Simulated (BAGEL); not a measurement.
**ROHF/cc-pVDZ (density fitting with qzvpp-jkfit) run of [C2H3BCl2]+ (SMILES [CH2][CH+]B(Cl)Cl)**

Aim: the vertical doublet–quartet gap of [C2H3BCl2]+ at ROHF/cc-pVDZ (density fitting with qzvpp-jkfit), from 2 runs. 

The results are computed with BAGEL 1.2.2.

1 further run of the same task is left out (set aside as unsound or not needed). Runs told in other sessions of the task aren't counted.

## Step 1: Starting point

[C2H3BCl2]+ has 8 atoms, charge +1, and is taken as a doublet. As SMILES, `[CH2][CH+]B(Cl)Cl`. Geometry: relaxed at GFN2-xTB. This is one conformer, not always the lowest.

Bond lengths: C1–C2 1.308 Å, C2–B3 1.630 Å, B3–Cl4 1.691 Å, B3–Cl5 1.674 Å, C1–H6 1.088 Å, C1–H7 1.081 Å, C2–H8 1.087 Å. Angles: C1–C2–B3 126.2°, C2–B3–Cl4 111.9°, C2–B3–Cl5 118.9°, Cl4–B3–Cl5 129.2°, C1–C2–H8 122.9°, B3–C2–H8 110.9°, C2–C1–H6 120.7°, C2–C1–H7 125.8°, H6–C1–H7 113.4°.

## Step 2: The energy at ROHF/cc-pVDZ (density fitting with qzvpp-jkfit)

The input, job.json:

```json
{ "bagel" : [

{
  "title" : "molecule",
  "basis" : "cc-pvdz.json",
  "df_basis" : "qzvpp-jkfit",
  "angstrom" : "true",
  "geometry" : [
    { "atom" : "C", "xyz" : [    0.032910,   -0.814150,    1.031200 ] },
    { "atom" : "C", "xyz" : [    0.068300,    0.333400,    0.405360 ] },
    { "atom" : "B", "xyz" : [   -0.059630,    0.556770,   -1.204350 ] },
    { "atom" : "Cl", "xyz" : [   -1.513670,   -0.055230,   -1.812130 ] },
    { "atom" : "Cl", "xyz" : [    1.174130,    1.349160,   -2.011460 ] },
    { "atom" : "H", "xyz" : [    0.262120,   -0.875990,    2.093370 ] },
    { "atom" : "H", "xyz" : [   -0.175380,   -1.774730,    0.580170 ] },
    { "atom" : "H", "xyz" : [    0.211220,    1.280770,    0.917840 ] }
  ]
},
{ "title" : "rohf", "charge" : 1, "nopen" : 1 },
{ "title" : "print", "file" : "orbitals.molden", "orbitals" : "true" }

]}
```

The basis set cc-pVDZ is read from a file made from the Basis Set Exchange's data (not shown).

Launch:

```bash
$ BAGEL_NUM_THREADS=1 BAGEL job.json > job.out
```

The program printed:

```text
* using 1 threads per process

  ===============================================================
  ===============================================================

  *** Geometry ***

  { "atom" : "C", "xyz" : [      0.062191,     -1.538521,      1.948686 ] },
  { "atom" : "C", "xyz" : [      0.129068,      0.630035,      0.766019 ] },
  { "atom" : "B", "xyz" : [     -0.112684,      1.052143,     -2.275892 ] },
  { "atom" : "Cl", "xyz" : [     -2.860422,     -0.104370,     -3.424429 ] },
  { "atom" : "Cl", "xyz" : [      2.218784,      2.549543,     -3.801109 ] },
  { "atom" : "H", "xyz" : [      0.495335,     -1.655381,      3.955896 ] },
  { "atom" : "H", "xyz" : [     -0.331420,     -3.353754,      1.096362 ] },
  { "atom" : "H", "xyz" : [      0.399148,      2.420305,      1.734466 ] },

  Number of auxiliary basis functions:      535

  Since a DF basis is specified, we compute 2- and 3-index integrals:
    o Being stored without compression. Storage requirement is 0.037 GB

  Number of basis functions:       93
  Number of electrons      :       54

    * METHOD: MOLECULE                             0.26

  *** Open-shell HF ***

  === Nuclear Repulsion ===
   233.9114796543

      * DIIS with orbital gradients will be used.

  === ROHF iteration (cc-pvdz.json) ===
      0      -1020.76536332          0.01751471           0.22
      1      -1020.85194764          0.00874806           0.22
      2      -1020.86844496          0.00527407           0.23
      3      -1020.87688010          0.00245280           0.22
      4      -1020.88465407          0.00199100           0.22
      5      -1020.88941445          0.00183583           0.17
      6      -1020.89738761          0.00160147           0.18
      7      -1020.90438332          0.00108836           0.17
      8      -1020.90633231          0.00108291           0.17
      9      -1020.90787481          0.00084004           0.17
     10      -1020.90823305          0.00019816           0.17
     11      -1020.90824758          0.00011626           0.17
     12      -1020.90825424          0.00003109           0.17
     13      -1020.90826152          0.00001646           0.17
     14      -1020.90826052          0.00000505           0.18
     15      -1020.90826104          0.00000236           0.17
     16      -1020.90826111          0.00000104           0.17
     17      -1020.90826118          0.00000056           0.17
     18      -1020.90826120          0.00000024           0.17
     19      -1020.90826121          0.00000009           0.17
     20      -1020.90826121          0.00000005           0.17
     21      -1020.90826121          0.00000003           0.17
     22      -1020.90826121          0.00000002           0.17
     23      -1020.90826121          0.00000001           0.17
    * SCF iteration converged.

    * S^2 (ROHF) is 0.7500

    * Permanent dipole moment:
           (   -0.300550,     0.939741,    -2.877975) a.u.

    * METHOD: ROHF                                 4.62

    * METHOD: PRINT                                0.01

  ===============================================================
```

It took 5.1 s on 1 thread of Arm Neoverse V2, shared host; peak memory 0.15 GiB.

## Step 3: The quartet, same level

The input, job.json:

```json
{ "bagel" : [

{
  "title" : "molecule",
  "basis" : "cc-pvdz.json",
  "df_basis" : "qzvpp-jkfit",
  "angstrom" : "true",
  "geometry" : [
    { "atom" : "C", "xyz" : [       0.032910,      -0.814150,       1.031200 ] },
    { "atom" : "C", "xyz" : [       0.068300,       0.333400,       0.405360 ] },
    { "atom" : "B", "xyz" : [      -0.059630,       0.556770,      -1.204350 ] },
    { "atom" : "Cl", "xyz" : [      -1.513670,      -0.055230,      -1.812130 ] },
    { "atom" : "Cl", "xyz" : [       1.174130,       1.349160,      -2.011460 ] },
    { "atom" : "H", "xyz" : [       0.262120,      -0.875990,       2.093370 ] },
    { "atom" : "H", "xyz" : [      -0.175380,      -1.774730,       0.580170 ] },
    { "atom" : "H", "xyz" : [       0.211220,       1.280770,       0.917840 ] }
  ]
},

{ "title" : "rohf", "charge" : 1, "nopen" : 3 },

{ "title" : "print", "file" : "orbitals.molden", "orbitals" : "true" }

]}
```

The basis set cc-pVDZ is read from a file made from the Basis Set Exchange's data (not shown).

Launch:

```bash
$ BAGEL_NUM_THREADS=1 BAGEL job.json > job.out
```

The program printed:

```text
* using 1 threads per process

  ===============================================================
  ===============================================================

  *** Geometry ***

  { "atom" : "C", "xyz" : [      0.062191,     -1.538521,      1.948686 ] },
  { "atom" : "C", "xyz" : [      0.129068,      0.630035,      0.766019 ] },
  { "atom" : "B", "xyz" : [     -0.112684,      1.052143,     -2.275892 ] },
  { "atom" : "Cl", "xyz" : [     -2.860422,     -0.104370,     -3.424429 ] },
  { "atom" : "Cl", "xyz" : [      2.218784,      2.549543,     -3.801109 ] },
  { "atom" : "H", "xyz" : [      0.495335,     -1.655381,      3.955896 ] },
  { "atom" : "H", "xyz" : [     -0.331420,     -3.353754,      1.096362 ] },
  { "atom" : "H", "xyz" : [      0.399148,      2.420305,      1.734466 ] },

  Number of auxiliary basis functions:      535

  Since a DF basis is specified, we compute 2- and 3-index integrals:
    o Being stored without compression. Storage requirement is 0.037 GB

  Number of basis functions:       93
  Number of electrons      :       54

    * METHOD: MOLECULE                             0.29

  *** Open-shell HF ***

  === Nuclear Repulsion ===
   233.9114796543

      * DIIS with orbital gradients will be used.

  === ROHF iteration (cc-pvdz.json) ===
      0      -1020.60355240          0.01581648           0.18
      1      -1020.69342646          0.00645864           0.17
      2      -1020.70887881          0.00381452           0.17
      3      -1020.71368715          0.00170488           0.17
      4      -1020.71629884          0.00068164           0.18
      5      -1020.71714320          0.00037012           0.17
      6      -1020.71741829          0.00014861           0.17
      7      -1020.71752753          0.00008262           0.17
      8      -1020.71754687          0.00003723           0.17
      9      -1020.71757133          0.00001758           0.17
     10      -1020.71757563          0.00000835           0.17
     11      -1020.71757997          0.00000495           0.17
     12      -1020.71758024          0.00000274           0.17
     13      -1020.71758114          0.00000140           0.17
     14      -1020.71758123          0.00000072           0.22
     15      -1020.71758139          0.00000040           0.22
     16      -1020.71758150          0.00000020           0.22
     17      -1020.71758156          0.00000010           0.22
     18      -1020.71758160          0.00000006           0.22
     19      -1020.71758161          0.00000004           0.22
     20      -1020.71758162          0.00000002           0.17
     21      -1020.71758162          0.00000001           0.17
     22      -1020.71758162          0.00000001           0.17
    * SCF iteration converged.

    * S^2 (ROHF) is 3.7500

    * Permanent dipole moment:
           (   -0.189450,     0.166583,    -1.445654) a.u.

    * METHOD: ROHF                                 4.49

    * METHOD: PRINT                                0.01

  ===============================================================
```

Wall time 5.1 s (1 thread of Arm Neoverse V2, shared host); peak memory 0.15 GiB.

## Step 4: Summary of results

Level: ROHF/cc-pVDZ (density fitting with qzvpp-jkfit).

| quantity | value |
| --- | --- |
| doublet: total energy | -1020.90826 Eh |
| doublet: ⟨S²⟩ | 0.750 |
| quartet: total energy | -1020.71758 Eh |
| quartet: ⟨S²⟩ | 3.750 |
| vertical energy of the quartet above the doublet | 5.189 eV |

**Reading.** At this shape the quartet lies 5.19 eV (501 kJ/mol) above the doublet.
